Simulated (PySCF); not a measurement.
# NoH₂: singlet, from a linear start

Aim: relax NoH₂ as a singlet from a hand-made linear geometry, check by its vibrations whether the end is a minimum, and collect its spectrum and constants.

The runs use PySCF 2.14.0; PBE0, basis No Stuttgart RSC 1997 with ECP60, H def2-TZVP, scalar-relativistic core potentials, no spin–orbit coupling, density fitting.

## 1. The system as given

3 atoms, charge 0, spin multiplicity 1.

Bond lengths: No1–H2 2.080 Å, No1–H3 2.080 Å. Angles: H2–No1–H3 180.0°.

```xyz
3
charge 0 multiplicity 1
No    0.0000    0.0000    0.0000
H     0.0000    0.0000    2.0800
H     0.0000    0.0000   -2.0800
```

## 2. First SCF at the start

The steps below are one call of a driver around PySCF. For each, scf.py gives the equivalent set-up of the SCF; relaxations use the driver's own optimiser. After this first run the driver tries any further starts and a stability analysis.

File scf.py:

```python
from pyscf import gto, scf, dft
mol = gto.M(atom='''
No     0.000000     0.000000     0.000000
H      0.000000     0.000000     2.080000
H      0.000000     0.000000    -2.080000''',
    basis={'No': 'Stuttgart RSC 1997', 'H': 'def2-TZVP'},
    ecp={'No': 'Stuttgart RSC 1997'},
    charge=0, spin=0)
mf = dft.RKS(mol, xc='PBE0')
mf.grids.atom_grid = (50, 194)
mf.grids.prune = None
aux = {'No': 'AutoAux', 'H': 'def2-universal-JKFIT'}  # AutoAux: made from the orbital basis by basis_set_exchange (get_aux=1)
mf = mf.density_fit(auxbasis=aux)
mf.conv_tol = 1e-08
mf.diis_space = 10
mf.max_cycle = 60
mf.verbose = 4
# dm0: spherical densities of the free atoms in this basis, scaled to the electron count
mf.diis, mf.max_cycle = scf.ADIIS(), 15
mf.kernel(dm0)
mf.diis, mf.max_cycle = True, 60
mf.kernel(mf.make_rdm1())
```

Run with:

```console
$ OMP_NUM_THREADS=2 python axn.py task.json out
```

The log of the run (excerpt; [...] marks lines left out):

```text
[... the frontier levels of the middle cycles are left out ...]
init E= -949.332200803766
  HOMO = -0.232439563408477  LUMO = -0.103117833653023  gap/eV = 3.51902
cycle= 1 E= -949.437008855895  delta_E= -0.105  |g|=  1.6  |ddm|= 3.72
  HOMO = -0.106228156748504  LUMO = -0.0563340745254557  gap/eV = 1.35769
cycle= 2 E= -948.944446686458  delta_E= 0.493  |g|= 3.85  |ddm|= 4.66
  HOMO = -0.157810362393583  LUMO = -0.0666952851512868  gap/eV = 2.47937
cycle= 3 E= -949.511148279181  delta_E= -0.567  |g|= 0.899  |ddm|= 2.03
cycle= 4 E= -949.515107455366  delta_E= -0.00396  |g|= 0.822  |ddm|= 1.74
cycle= 5 E= -949.540072337422  delta_E= -0.025  |g|= 0.162  |ddm|= 0.778
cycle= 6 E= -949.537874763481  delta_E= 0.0022  |g|= 0.291  |ddm|= 0.234
cycle= 7 E= -949.541538998262  delta_E= -0.00366  |g|= 0.0292  |ddm|= 0.19
cycle= 8 E= -949.54121760684  delta_E= 0.000321  |g|= 0.0934  |ddm|= 0.0596
cycle= 9 E= -949.541573855664  delta_E= -0.000356  |g|= 0.0213  |ddm|= 0.054
cycle= 10 E= -949.541587326954  delta_E= -1.35e-05  |g|= 0.0163  |ddm|= 0.021
cycle= 11 E= -949.541595764221  delta_E= -8.44e-06  |g|= 0.00745  |ddm|= 0.0225
cycle= 12 E= -949.541597022493  delta_E= -1.26e-06  |g|= 0.00448  |ddm|= 0.0129
cycle= 13 E= -949.541597652672  delta_E= -6.3e-07  |g|= 0.00169  |ddm|= 0.00571
cycle= 14 E= -949.541597692189  delta_E= -3.95e-08  |g|= 0.00137  |ddm|= 0.00219
cycle= 15 E= -949.541597770933  delta_E= -7.87e-08  |g|= 0.000151  |ddm|= 0.00106
SCF not converged.
init E= -949.541597770933
cycle= 1 E= -949.541597762581  delta_E= 8.35e-09  |g|= 0.000479  |ddm|= 0.000481
cycle= 2 E= -949.541597681925  delta_E= 8.07e-08  |g|= 0.00149  |ddm|= 0.00157
cycle= 3 E= -949.541597771904  delta_E= -9e-08  |g|= 3.8e-06  |ddm|= 0.0012
cycle= 4 E= -949.541597771905  delta_E= -3.41e-13  |g|= 4.44e-09  |ddm|= 1.9e-06
  HOMO = -0.185205067378352  LUMO = -0.0688588744104273  gap/eV = 3.16594
Extra cycle  E= -949.541597771906  delta_E= -1.71e-12  |g|= 6.63e-09  |ddm|= 9.73e-09
converged SCF energy = -949.541597771906
```

This step, with its further starts and checks, ran for 20 s (2 threads of Intel Xeon 6975P-C (Granite Rapids), shared host).

Energies from each starting density:

| start | energy (Eh) |
| --- | --- |
| the minimal-basis guess | -949.541598 |
| a thermally smeared density | -949.541598 |
| a smeared PBE density | -949.541598 |

No lower closed-shell solution turned up from the other starts or in the test of internal stability.

## 3. Relaxation: linear start, singlet

The program finds D∞h symmetry in the start, which this walk keeps.

scf.py: that of step 2 with these lines changed.

```diff
@@ -18,5 +18 @@
-# dm0: spherical densities of the free atoms in this basis, scaled to the electron count
-mf.diis, mf.max_cycle = scf.ADIIS(), 15
-mf.kernel(dm0)
-mf.diis, mf.max_cycle = True, 60
-mf.kernel(mf.make_rdm1())
+mf.kernel()
```

Energy and gradient, step by step:

```
step  energy (Eh)  change (kJ/mol)  largest symmetric gradient (Eh/bohr)
   0  -949.541598             0.00                               0.00859
   1  -949.542364            -2.01                               0.00415
   2  -949.542616            -2.67                               0.00038
   3  -949.542618            -2.68                               0.00002
```

The walk took 14 s.

After 3 steps and 2.7 kJ/mol it ends at D∞h: No–H 2.145 Å (×2); H–No–H 180.0°.

## 4. Vibrations and properties at this point

On the finer grid the gradient is checked again; gradients at displacements of ±0.02 bohr then give force constants and infrared intensities.

scf.py: that of step 3 with these lines changed.

```diff
@@ -4,2 +4,2 @@
-H      0.000000     0.000000     2.080000
-H      0.000000     0.000000    -2.080000''',
+H      0.000000    -0.000000     2.144758
+H      0.000000     0.000000    -2.144758''',
@@ -10 +10 @@
-mf.grids.atom_grid = (50, 194)
+mf.grids.atom_grid = (75, 302)
@@ -14 +14 @@
-mf.conv_tol = 1e-08
+mf.conv_tol = 1e-10
```

The driver hands on the density of the step before, so the log starts near convergence.

Log of the central SCF (cycles and frontier levels):

```text
init E= -949.542802084471
  HOMO = -0.189121323394929  LUMO = -0.071369254330282  gap/eV = 3.20420
cycle= 1 E= -949.542802084313  delta_E= 1.59e-10  |g|= 6.6e-05  |ddm|= 6.69e-05
  HOMO = -0.1891229220378  LUMO = -0.0713701458634368  gap/eV = 3.20422
cycle= 2 E= -949.542802082795  delta_E= 1.52e-09  |g|= 0.000205  |ddm|= 0.000218
  HOMO = -0.189121696379164  LUMO = -0.0713694869012826  gap/eV = 3.20420
cycle= 3 E= -949.542802084491  delta_E= -1.7e-09  |g|= 3.23e-07  |ddm|= 0.000165
  HOMO = -0.189121701747752  LUMO = -0.071369482181538  gap/eV = 3.20420
cycle= 4 E= -949.542802084489  delta_E= 1.48e-12  |g|= 1.14e-08  |ddm|= 1.76e-07
  HOMO = -0.189121701544874  LUMO = -0.0713694815542283  gap/eV = 3.20420
Extra cycle  E= -949.54280208449  delta_E= -9.09e-13  |g|= 3.72e-08  |ddm|= 2.44e-08
converged SCF energy = -949.54280208449
```

The whole step took 30 s.

Geometry: D∞h; No–H 2.145 Å (×2); H–No–H 180.0°.

Modes, for the most abundant isotopes:

| symmetry | ω (cm⁻¹) | IR (km/mol) | μ (u) |
| --- | --- | --- | --- |
| πu | 445i | 1569 | 1.02 |
| σu+ | 1092 | 1104 | 1.02 |
| σg+ | 1291 | 0.0 | 1.01 |

With 2 modes imaginary (up to 445i cm⁻¹) this point is a saddle.

Properties at this point:

```yaml
Dipole_moment: 0.00 D
Highest_occupied_level: -5.15 eV
Lowest_empty_level: -1.94 eV
Rotational_constants: 1.818 cm⁻¹
Zero-point_energy_real_modes: 14.3 kJ/mol
Principal_polarisabilities: 31.6, 31.6, 86.5 bohr³
Principal_traceless_quadrupole_moments_about_the_centre_of_mass: -28.99, 14.49, 14.49 D Å
```

Charges (e) and bond orders:

```tsv
atom	Mulliken	Löwdin	polar tensor	Mayer order to No1
No1	0.98	1.01	1.35	–
H2,3	-0.49	-0.51	-0.67	0.62
```

Mulliken populations on No1 (outside its core potential): s 4.74, p 12.12, d 10.17, f 14.00.

## 5. Downhill along the imaginary mode

The start is the last point, displaced along its most imaginary mode.

The program finds C2v symmetry in the start, which this walk keeps. Threshold on the gradient: 0.0003 Eh/bohr, with a further test on the energy change.

scf.py: that of step 4 with these lines changed.

```diff
@@ -3,3 +3,3 @@
-No     0.000000     0.000000     0.000000
-H      0.000000    -0.000000     2.144758
-H      0.000000     0.000000    -2.144758''',
+No    -0.000934     0.000000     0.000000
+H      0.120000    -0.000000     2.144758
+H      0.120000    -0.000000    -2.144758''',
@@ -10 +10 @@
-mf.grids.atom_grid = (75, 302)
+mf.grids.atom_grid = (50, 194)
@@ -14 +14 @@
-mf.conv_tol = 1e-10
+mf.conv_tol = 1e-08
```

Steps of the walk:

| step | energy (Eh) | change (kJ/mol) | largest symmetric gradient (Eh/bohr) |
| --- | --- | --- | --- |
| 0 | -949.543004 | 0.00 | 0.00324 |
| 1 | -949.543836 | -2.19 | 0.00536 |
| 2 | -949.545819 | -7.39 | 0.00683 |
| 3 | -949.548750 | -15.09 | 0.00808 |
| 4 | -949.551243 | -21.63 | 0.01607 |
| 5 | -949.553475 | -27.49 | 0.01220 |
| 6 | -949.557336 | -37.63 | 0.00474 |
| 7 | -949.559657 | -43.72 | 0.00296 |
| 8 | -949.559925 | -44.43 | 0.00180 |
| 9 | -949.559955 | -44.50 | 0.00015 |
| 10 | -949.559955 | -44.51 | 0.00000 |

The walk took 48 s.

End point (C2v, 10 steps, 44.5 kJ/mol gained): No–H 2.030 Å (×2); H–No–H 111.7°.

## 6. Is it a minimum? Harmonic modes

The same treatment as at the point before.

scf.py: that of step 5 with these lines changed.

```diff
@@ -3,3 +3,3 @@
-No    -0.000934     0.000000     0.000000
-H      0.120000    -0.000000     2.144758
-H      0.120000    -0.000000    -2.144758''',
+No    -0.008793     0.000000     0.000000
+H      1.130261    -0.000000     1.679950
+H      1.130261    -0.000000    -1.679950''',
@@ -10 +10 @@
-mf.grids.atom_grid = (50, 194)
+mf.grids.atom_grid = (75, 302)
@@ -14 +14 @@
-mf.conv_tol = 1e-08
+mf.conv_tol = 1e-10
```

SCF at the final geometry:

```text
init E= -949.560155979179
  HOMO = -0.20391577329702  LUMO = -0.0509796259241639  gap/eV = 4.16160
cycle= 1 E= -949.560155979008  delta_E= 1.72e-10  |g|= 6.85e-05  |ddm|= 6.58e-05
  HOMO = -0.203917173321507  LUMO = -0.0509807702929983  gap/eV = 4.16161
cycle= 2 E= -949.560155977224  delta_E= 1.78e-09  |g|= 0.000219  |ddm|= 0.000225
  HOMO = -0.203915964977075  LUMO = -0.0509799519070278  gap/eV = 4.16160
cycle= 3 E= -949.560155979197  delta_E= -1.97e-09  |g|= 1.17e-06  |ddm|= 0.000173
  HOMO = -0.203916035313547  LUMO = -0.0509799301155205  gap/eV = 4.16160
cycle= 4 E= -949.560155979197  delta_E= 2.27e-13  |g|= 1.7e-07  |ddm|= 1.07e-06
  HOMO = -0.20391603346307  LUMO = -0.0509799236716333  gap/eV = 4.16160
Extra cycle  E= -949.560155979197  delta_E= -6.82e-13  |g|= 5.95e-07  |ddm|= 3.6e-07
converged SCF energy = -949.560155979197
```

The whole step ran for 46 s (2 threads of Intel Xeon 6975P-C (Granite Rapids), shared host).

Geometry: C2v; No–H 2.030 Å (×2); H–No–H 111.7°.

Modes, for the most abundant isotopes:

| symmetry | ω (cm⁻¹) | IR (km/mol) | μ (u) | type |
| --- | --- | --- | --- | --- |
| a1 | 509 | 137 | 1.01 | bend |
| b2 | 1301 | 759 | 1.01 | stretch |
| a1 | 1342 | 195 | 1.01 | stretch |

All wavenumbers are real: a minimum.

Constants and moments:

* Dipole moment: 5.68 D
* Highest occupied level: -5.55 eV
* Lowest empty level: -1.39 eV
* Rotational constants: 6.496, 2.963, 2.035 cm⁻¹
* Zero-point energy: 18.9 kJ/mol
* Principal polarisabilities: 24.0, 45.2, 68.6 bohr³
* Principal traceless quadrupole moments about the centre of mass: -13.09, 1.23, 11.86 D Å
* Entropy at 298.15 K and 1 bar: 243.9 J/(mol K)
* Heat capacity Cp at 298.15 K: 39.6 J/(mol K)
* Enthalpy at 298.15 K above 0 K: 10.54 kJ/mol
* Rotational symmetry number: 2

Populations by atom (charges in e):

```
atom  Mulliken  Löwdin  polar tensor  Mayer order to No1
 No1      0.86    0.79          1.07                   –
H2,3     -0.43   -0.39         -0.54                0.75
```

Mulliken populations on No1 (outside its core potential): s 4.80, p 12.05, d 10.32, f 13.97.

## 7. Stability of the closed shell

At the lowest minimum the closed shell is tested against spin polarisation, on the (50, 194) grid. It is stable.

## 8. All stationary points

| spin | group | bonds | imaginary modes (cm⁻¹) | ΔE (kJ/mol) | with zero-point energy |
| --- | --- | --- | --- | --- | --- |
| singlet | C2v | No–H 2.030 Å (×2) | none | 0.0 | 0.0 |
| singlet | D∞h | No–H 2.145 Å (×2) | 445i, 445i | 45.6 | – |

## 9. Fields at the lowest minimum

The plane holds No1 at (0.00, 0.00), H2 at (2.03, 0.00), H3 at (-0.75, 1.89) Å. Columns run from x = -2.85 to 4.35 Å, rows from y = 4.05 (top) to -1.95 Å, in steps of 0.3 Å. Electrons inside core potentials are absent.

Density (cut at 5 e/Å³):

Ten steps from '0' (0.000 e/Å³) to '9' (5.000 e/Å³), finer at the low end (step k begins (100^(k/10) - 1)/99 of the way up):
```
0000000000000000000000000
0000000000000000000000000
0000000000000000000000000
0000000100000000000000000
0000011211000000000000000
0000123332100000000000000
0001234543210000000000000
0001246864210000000000000
0001245764321000000000000
0001234554321111100000000
0000123455543212211000000
0000123578875333332100000
0000124799997444543210000
0000135899998546764210000
0000135899998546764210000
0000124799997444543210000
0000013578875333332100000
0000001345543222211000000
0000000122321111100000000
0000000001110000000000000
0000000000000000000000000
```

ELF (0 where the density is under 0.005 e/Å³):

Ten even steps from '0' (0.00) to '9' (1.00):
```
0000000000000000000000000
0000000000000000000000000
0000799999700000000000000
0008999999980000000000000
0089999999995000000000000
0099999999995000000000000
0799999999994000000000000
0799999999972000000000000
0699999999720001367600000
0489999974100005999980000
0256653222221028999998000
0021111234442139999999000
0010012445543249999999800
0000024454454259999999800
0000124454454259999999800
0000124445544149999999800
0000012344443129999999000
0000001234432027999998000
0000000012221015999980000
0000000001110013688600000
0000000000000012300000000
```

Highest occupied orbital at -5.55 eV (sign arbitrary; one member if degenerate):

Ten even steps from '0' (-0.75 Å^-3/2) to '9' (0.63 Å^-3/2):
```
5555555555555555555555555
5555555555555555555555555
5555555455555555555555555
5555444444455555555555555
5554444444445555555555555
5554443334445555555555555
5544432223445555555555555
5544431013445555555555555
5544432123445555555555555
5554433233445555665555555
5554444344455566666655555
5555544555555666766665555
5555555677655677877665555
5555556785435678997666555
5555566775624678997666555
5555566664234667877665555
5555556553334566766665555
5555555554445566666655555
5555555554445555665555555
5555555555555555555555555
5555555555555555555555555
```

Values on the line from No1 (at 0) through H2 (at 2.030 Å):

```
distance (Å)  density (e/Å³)    ELF  electrostatic potential (V)
       -0.71            4.09  0.468                         56.9
        0.81            2.12   0.39                         36.7
        1.01           0.788  0.256                         16.5
        1.22           0.474  0.271                         7.96
        1.42           0.517  0.768                          5.5
        1.62           0.774   0.99                         10.6
        1.83            1.35      1                         40.8
        2.13            1.73      1                          110
        2.33           0.783      1                         18.8
        2.54           0.365      1                         4.01
        2.74           0.177      1                       -0.382
        2.94          0.0903      1                        -1.78
        3.15          0.0478  0.999                        -2.13
```

Making the fields took 2.5 s.

## 10. Outcome

| quantity | value |
| --- | --- |
| minimum | singlet, C2v |
| geometry | No–H 2.030 Å (×2); H–No–H 111.7° |
| wavenumbers (cm⁻¹) | 509 (a1), 1301 (b2), 1342 (a1) |
| dipole moment | 5.68 D |
| highest occupied, lowest empty level | -5.55, -1.39 eV |
| polar-tensor charge of No1 | +1.07 e |
| zero-point energy | 18.9 kJ/mol |
| entropy at 298.15 K | 243.9 J/(mol K) |

From D∞h at the start the molecule goes to a C2v minimum, after a first stop at a second-order saddle point 45.6 kJ/mol higher, from which it was pushed off along an imaginary mode. The strongest infrared band lies at 1301 cm⁻¹ (b2, stretch). With 5.7 D the molecule is strongly polar. Only this shape and spin were tried, so other structures or states may lie lower. With an element this heavy the missing spin–orbit coupling can shift these numbers.

The search up to here ran for 2.7 min (2 threads of Intel Xeon 6975P-C (Granite Rapids), shared host).
